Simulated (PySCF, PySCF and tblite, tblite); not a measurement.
# C₆H₁₃NSe: a path driven as rotation about a bond, and NMR exchange, part 2 of 2

PySCF and tblite. Atoms count from 0.

## Step 9: Shieldings, end: PBE0/pcSseg-1

Job settings and geometry (Å):

```
{"job": {"kind": "nmr", "xc": "PBE0", "basis": "pcSseg-1", "pop": false}, "charge": 0, "multiplicity": 1}
C      2.270692     0.829412     0.269257
N      1.824208    -0.446975    -0.229296
C      0.615968    -0.952270    -0.480613
Se     0.620837    -2.634686    -1.142899
C     -0.663124    -0.195682    -0.185271
C     -0.617690     1.234507    -0.746454
C     -0.878095    -0.189295     1.336209
C     -1.860657    -0.903629    -0.825266
H      3.280276     0.706968     0.658959
H      1.636124     1.189608     1.075916
H      2.297433     1.579789    -0.526013
H      2.570968    -1.077367    -0.499035
H     -0.202580     1.233671    -1.752343
H     -1.630695     1.626265    -0.803018
H     -0.040419     1.911774    -0.126140
H     -1.806597     0.326795     1.568841
H     -0.950251    -1.211722     1.700892
H     -0.069816     0.304861     1.869204
H     -1.957467    -1.918483    -0.449988
H     -1.744190    -0.948961    -1.905505
H     -2.776518    -0.364701    -0.594563
```

Log:

```text
coarse grid: 75672 points
cycle   1  E = -2691.7529874400  dE = -1.133e-01  |g| = 7.594e-01  |ddm| = 4.103e+00
cycle   2  E = -2691.6629946738  dE =  8.999e-02  |g| = 7.785e-01  |ddm| = 1.576e+00
cycle   3  E = -2691.7868679886  dE = -1.239e-01  |g| = 4.338e-01  |ddm| = 1.357e+00
cycle   4  E = -2691.8323794420  dE = -4.551e-02  |g| = 7.184e-02  |ddm| = 5.261e-01
cycle   5  E = -2691.8334220450  dE = -1.043e-03  |g| = 2.410e-02  |ddm| = 1.003e-01
cycle   6  E = -2691.8335831563  dE = -1.611e-04  |g| = 3.868e-03  |ddm| = 3.543e-02
cycle   7  E = -2691.8335863818  dE = -3.226e-06  |g| = 1.549e-03  |ddm| = 5.132e-03
final grid: 161152 points
cycle   8  E = -2691.8335732441  dE =  2.499e-07  |g| = 1.924e-03  |ddm| = 4.205e-03
cycle   9  E = -2691.8335718806  dE =  1.363e-06  |g| = 2.920e-03  |ddm| = 4.597e-03
cycle  10  E = -2691.8335740439  dE = -2.163e-06  |g| = 6.876e-04  |ddm| = 3.483e-03
cycle  11  E = -2691.8335741530  dE = -1.091e-07  |g| = 5.345e-05  |ddm| = 7.833e-04
cycle  12  E = -2691.8335741537  dE = -6.812e-10  |g| = 1.158e-05  |ddm| = 6.145e-05
converged SCF energy = -2691.8335741537

GIAO shielding tensors (ppm)
atom      isotropic    diamagn.    paramagn.     s11        s22        s33       span
  0 C      150.745     246.670     -95.925    132.167    141.936    178.133     45.966
  1 N      109.315     324.308    -214.993      2.778    127.874    197.294    194.516
  2 C      -55.415     255.077    -310.491   -234.156    -44.948    112.860    347.016
  3 Se     945.024    2999.767   -2054.743    587.217    854.352   1393.503    806.286
  4 C      145.268     242.487     -97.219    132.700    142.209    160.894     28.194
  5 C      160.216     248.489     -88.273    142.930    153.113    184.606     41.676
  6 C      157.888     247.363     -89.476    142.030    145.840    185.793     43.763
  7 C      146.005     245.679     -99.675    116.503    150.943    170.568     54.066
  8 H       28.711      27.949       0.762     23.885     26.918     35.329     11.444
  9 H       28.176      31.090      -2.914     23.873     28.898     31.757      7.883
 10 H       28.453      29.445      -0.992     24.457     26.616     34.287      9.830
 11 H       23.254      33.780     -10.526     13.512     26.512     29.737     16.224
 12 H       30.473      31.465      -0.992     27.155     27.992     36.273      9.117
 13 H       30.543      31.628      -1.085     25.475     29.356     36.799     11.323
 14 H       30.186      32.615      -2.429     25.657     29.683     35.217      9.560
 15 H       30.565      31.185      -0.621     26.723     28.109     36.862     10.138
 16 H       30.380      30.618      -0.238     26.301     28.722     36.119      9.818
 17 H       30.338      31.631      -1.293     25.228     29.845     35.943     10.715
 18 H       29.243      30.546      -1.303     24.117     30.407     33.204      9.087
 19 H       29.910      30.516      -0.606     26.064     28.931     34.735      8.671
 20 H       31.003      30.785       0.218     26.891     29.064     37.055     10.163
```

Wall time 45 s (1 thread of Arm Neoverse V1, shared host); peak memory 1.1 GiB.

This run: HOMO -5.41 eV, LUMO -0.85 eV; dipole 4.96 D.

## Step 10: Single-point energy: PBE0/pcSseg-1

Job settings and geometry (Å):

```
{"job": {"kind": "sp", "xc": "PBE0", "basis": "pcSseg-1", "pop": false}, "charge": 0, "multiplicity": 1}
C      1.654242     0.204375     1.951992
N      1.632246    -0.102073     0.534734
C      0.536075    -0.793749    -0.007235
Se     0.929134    -2.355525    -0.743251
C     -0.872875    -0.231440     0.044939
C     -0.844412     1.296994    -0.085736
C     -1.525474    -0.643062     1.375158
C     -1.719222    -0.799316    -1.097315
H      0.972019     1.003701     2.270534
H      2.670987     0.500188     2.210512
H      1.412861    -0.705021     2.500046
H      1.882145     0.703821    -0.027719
H     -0.371592     1.587899    -1.022590
H     -1.862801     1.679333    -0.087541
H     -0.314412     1.772085     0.735403
H     -2.576411    -0.362023     1.366332
H     -1.457287    -1.721919     1.502297
H     -1.048641    -0.162409     2.224373
H     -1.845349    -1.872692    -0.986277
H     -1.244515    -0.607472    -2.057698
H     -2.702980    -0.335742    -1.097354
```

Log:

```text
coarse grid: 75672 points
cycle   1  E = -2691.7200945259  dE = -1.616e-01  |g| = 7.894e-01  |ddm| = 4.152e+00
cycle   2  E = -2691.6662170488  dE =  5.388e-02  |g| = 7.493e-01  |ddm| = 1.134e+00
cycle   3  E = -2691.7544619582  dE = -8.824e-02  |g| = 4.049e-01  |ddm| = 9.707e-01
cycle   4  E = -2691.7938508216  dE = -3.939e-02  |g| = 1.131e-01  |ddm| = 5.076e-01
cycle   5  E = -2691.7970044212  dE = -3.154e-03  |g| = 2.201e-02  |ddm| = 1.480e-01
cycle   6  E = -2691.7971286684  dE = -1.242e-04  |g| = 4.170e-03  |ddm| = 2.939e-02
cycle   7  E = -2691.7971320863  dE = -3.418e-06  |g| = 1.681e-03  |ddm| = 4.628e-03
final grid: 161152 points
cycle   8  E = -2691.7972492811  dE =  1.353e-06  |g| = 2.838e-03  |ddm| = 5.553e-03
cycle   9  E = -2691.7972411288  dE =  8.152e-06  |g| = 6.153e-03  |ddm| = 9.317e-03
cycle  10  E = -2691.7972513402  dE = -1.021e-05  |g| = 8.222e-04  |ddm| = 6.810e-03
cycle  11  E = -2691.7972514901  dE = -1.499e-07  |g| = 7.682e-05  |ddm| = 8.184e-04
cycle  12  E = -2691.7972514915  dE = -1.383e-09  |g| = 1.202e-05  |ddm| = 8.155e-05
cycle  13  E = -2691.7972514915  dE = -2.183e-11  |g| = 2.648e-06  |ddm| = 1.378e-05
converged SCF energy = -2691.7972514915
```

Run time: 24 s. Hardware: 1 thread of Arm Neoverse V1, shared host; peak memory 0.87 GiB.

In short: HOMO -5.65 eV, LUMO -2.16 eV; dipole 3.31 D.

## Step 11: Barriers, rates and exchange

Job settings and geometry (Å):

```
{"job": {"smiles": "CNC(=[Se])C(C)(C)C", "charge": 0, "mult": 1, "motion": "rotation", "what": "amide", "atoms": [2, 1], "drives": [{"terms": [["t", [3, 2, 1, 0], 0.25], ["t", [3, 2, 1, 11], 0.25], ["t", [4, 2, 1, 0], 0.25], ["t", [4, 2, 1, 11], 0.25]], "by": 180, "n": 12}], "flip": [2, 1], "study": "path", "level": {"kind": "nmr", "xc": "PBE0", "basis": "pcSseg-1"}, "fields": [60, 80, 200], "first": 5, "seed": 157, "kind": "path"}, "charge": 0, "multiplicity": 1}
C      2.968389     0.203316    -0.085397
N      1.552863     0.313532     0.148044
C      0.634459    -0.357145    -0.543463
Se     1.129768    -1.476909    -1.857991
C     -0.809439    -0.105817    -0.144168
C     -1.127533     1.384173    -0.338557
C     -0.996187    -0.504676     1.327280
C     -1.772559    -0.926510    -0.998328
H      3.290770    -0.832686     0.042011
H      3.502855     0.842187     0.612091
H      3.205344     0.497123    -1.110627
H      1.251014     0.937368     0.881112
H     -0.937725     1.675162    -1.369598
H     -2.177085     1.565478    -0.119093
H     -0.532843     2.021261     0.313695
H     -2.040597    -0.389011     1.607289
H     -0.716429    -1.546360     1.470264
H     -0.398343     0.107584     2.000160
H     -1.572520    -1.988918    -0.885559
H     -1.664293    -0.670481    -2.049106
H     -2.798828    -0.731726    -0.696578
```

Log:

```text
stationary points (kcal/mol above the start)
  n  kind          group   xTB      DFT    lowest mode
  0  minimum      Cs       0.00     0.00      22.5
  1  saddle       C1      17.66    22.02    -159.3
  2  saddle       C1      21.54    30.21    -265.7
  3  minimum      C1       3.99     7.56      43.4

GFN2-xTB energies: T/K, barrier G, reaction G (kcal/mol), k forward, k back (1/s)
 150.00    17.61     4.59   1.39e-13   3.32e-07
 200.00    17.76     4.65   3.24e-07     0.0193
 250.00    17.94     4.71    0.00217       14.1
 298.15    18.13     4.77      0.644   1.01e+03
 350.00    18.34     4.84       51.8   2.72e+04
 400.00    18.56     4.90   1.22e+03   2.91e+05
 500.00    19.02     5.03   1.05e+05   8.23e+06

PBE0/pcSseg-1 + D3(BJ) energies: T/K, barrier G, reaction G (kcal/mol), k forward, k back (1/s)
 150.00    21.97     8.16   6.18e-20   2.35e-08
 200.00    22.12     8.22   5.59e-12    0.00265
 250.00    22.30     8.28   3.35e-07       2.89
 298.15    22.48     8.34    0.00041        266
 350.00    22.70     8.41     0.0977   8.68e+03
 400.00    22.92     8.47       5.02   1.07e+05
 500.00    23.38     8.60   1.26e+03   3.61e+06
```

Barriers by level (kcal/mol; entropies in cal/(mol K)). Zero-point and thermal terms come from xTB in every row. ΔG‡ leaves symmetry out; the rate counts equivalent paths (a factor of 2) and all 2 saddles; effective ΔG‡, where given, is the barrier that would give that rate by Eyring's equation alone:

| level | ΔE‡ | with zero-point | ΔH‡ | ΔS‡ | ΔG‡ (298 K) | ΔE of reaction | k at 298 K (1/s) | effective ΔG‡ |
| --- | --- | --- | --- | --- | --- | --- | --- | --- |
| GFN2-xTB | 17.66 | 17.34 | 16.72 | -4.7 | 18.13 | 3.99 | 0.64 | 17.71 |
| PBE0/pcSseg-1 + D3(BJ) | 22.02 | 21.70 | 21.08 | -4.7 | 22.48 | 7.56 | 0.00041 | 22.07 |

Sites that the driver pairs across this motion, and where their lines would merge (no couplings; faster rotations or exchange between molecules can average them sooner):

| nucleus | sites: shielding (ppm) | proton frequency (MHz) | spread (Hz) | coalescence (K) | lines at 298 K |
| --- | --- | --- | --- | --- | --- |
| ⁷⁷Se | Se3: 1010; Se3 (end): 945 | 200 | 2479 | not given | – |
| ¹H | H11: 24.83; H11 (end): 23.25 | 200 | 316 | not given | – |
| ¹³C | C2: -50.4; C2 (end): -55.4 | 200 | 250 | not given | – |
| ¹⁵N | N1: 104.2; N1 (end): 109.3 | 200 | 104 | not given | – |
| ¹³C | C4: 143.8; C4 (end): 145.3 | 200 | 75 | not given | – |
| ¹³C | C0: 149.3; C0 (end): 150.7 | 200 | 71 | not given | – |
| ¹H | H8, H9, H10: 28.25; H8, H9, H10 (end): 28.45 | 200 | 39 | not given | – |
| ¹³C | C5, C6, C7: 153.9; C5, C6, C7 (end): 154.7 | 200 | 38 | not given | – |

A dash: the driver gave no coalescence for this row (it judged the minor form too scarce).

Rows that set an atom against itself at the end compare its shielding in the two forms.

## Step 12: Nudged elastic band

Job settings and geometry (Å):

```
{"job": {"images": 3, "climb": false, "steps": 60, "xc": "GFN2-xTB", "basis": "xTB", "kind": "neb"}, "charge": 0, "multiplicity": 1}
C      2.968389     0.203316    -0.085397
N      1.552863     0.313532     0.148044
C      0.634459    -0.357145    -0.543463
Se     1.129768    -1.476909    -1.857991
C     -0.809439    -0.105817    -0.144168
C     -1.127533     1.384173    -0.338557
C     -0.996187    -0.504676     1.327280
C     -1.772559    -0.926510    -0.998328
H      3.290770    -0.832686     0.042011
H      3.502855     0.842187     0.612091
H      3.205344     0.497123    -1.110627
H      1.251014     0.937368     0.881112
H     -0.937725     1.675162    -1.369598
H     -2.177085     1.565478    -0.119093
H     -0.532843     2.021261     0.313695
H     -2.040597    -0.389011     1.607289
H     -0.716429    -1.546360     1.470264
H     -0.398343     0.107584     2.000160
H     -1.572520    -1.988918    -0.885559
H     -1.664293    -0.670481    -2.049106
H     -2.798828    -0.731726    -0.696578
```

Log:

```text
image   E - E0 / eV
  0       0.0000
  1       0.6711
  2       0.1732
```

This input is unsound on purpose: too few images.

The run did not converge, so its numbers are no properties of the molecule.

## Step 13: What came out

This closing draws on all 2 parts.

```
                               quantity                               value
       barrier (PBE0/pcSseg-1 + D3(BJ))  ΔE‡ 22.0, ΔG‡(298 K) 22.5 kcal/mol
                     barrier (GFN2-xTB)                   ΔE‡ 17.7 kcal/mol
                          rate at 298 K                         0.00041 s⁻¹
                        end of the path         7.6 kcal/mol from the start
stages that failed or stayed incomplete                                   1
```

**Reading.** The barrier is 22.0 kcal/mol at the DFT level (xTB: 17.7); with thermal terms and the count of paths the DFT value gives a rate of 0.00041 s⁻¹ at 298 K. An error of 1.4 kcal/mol changes that rate tenfold.
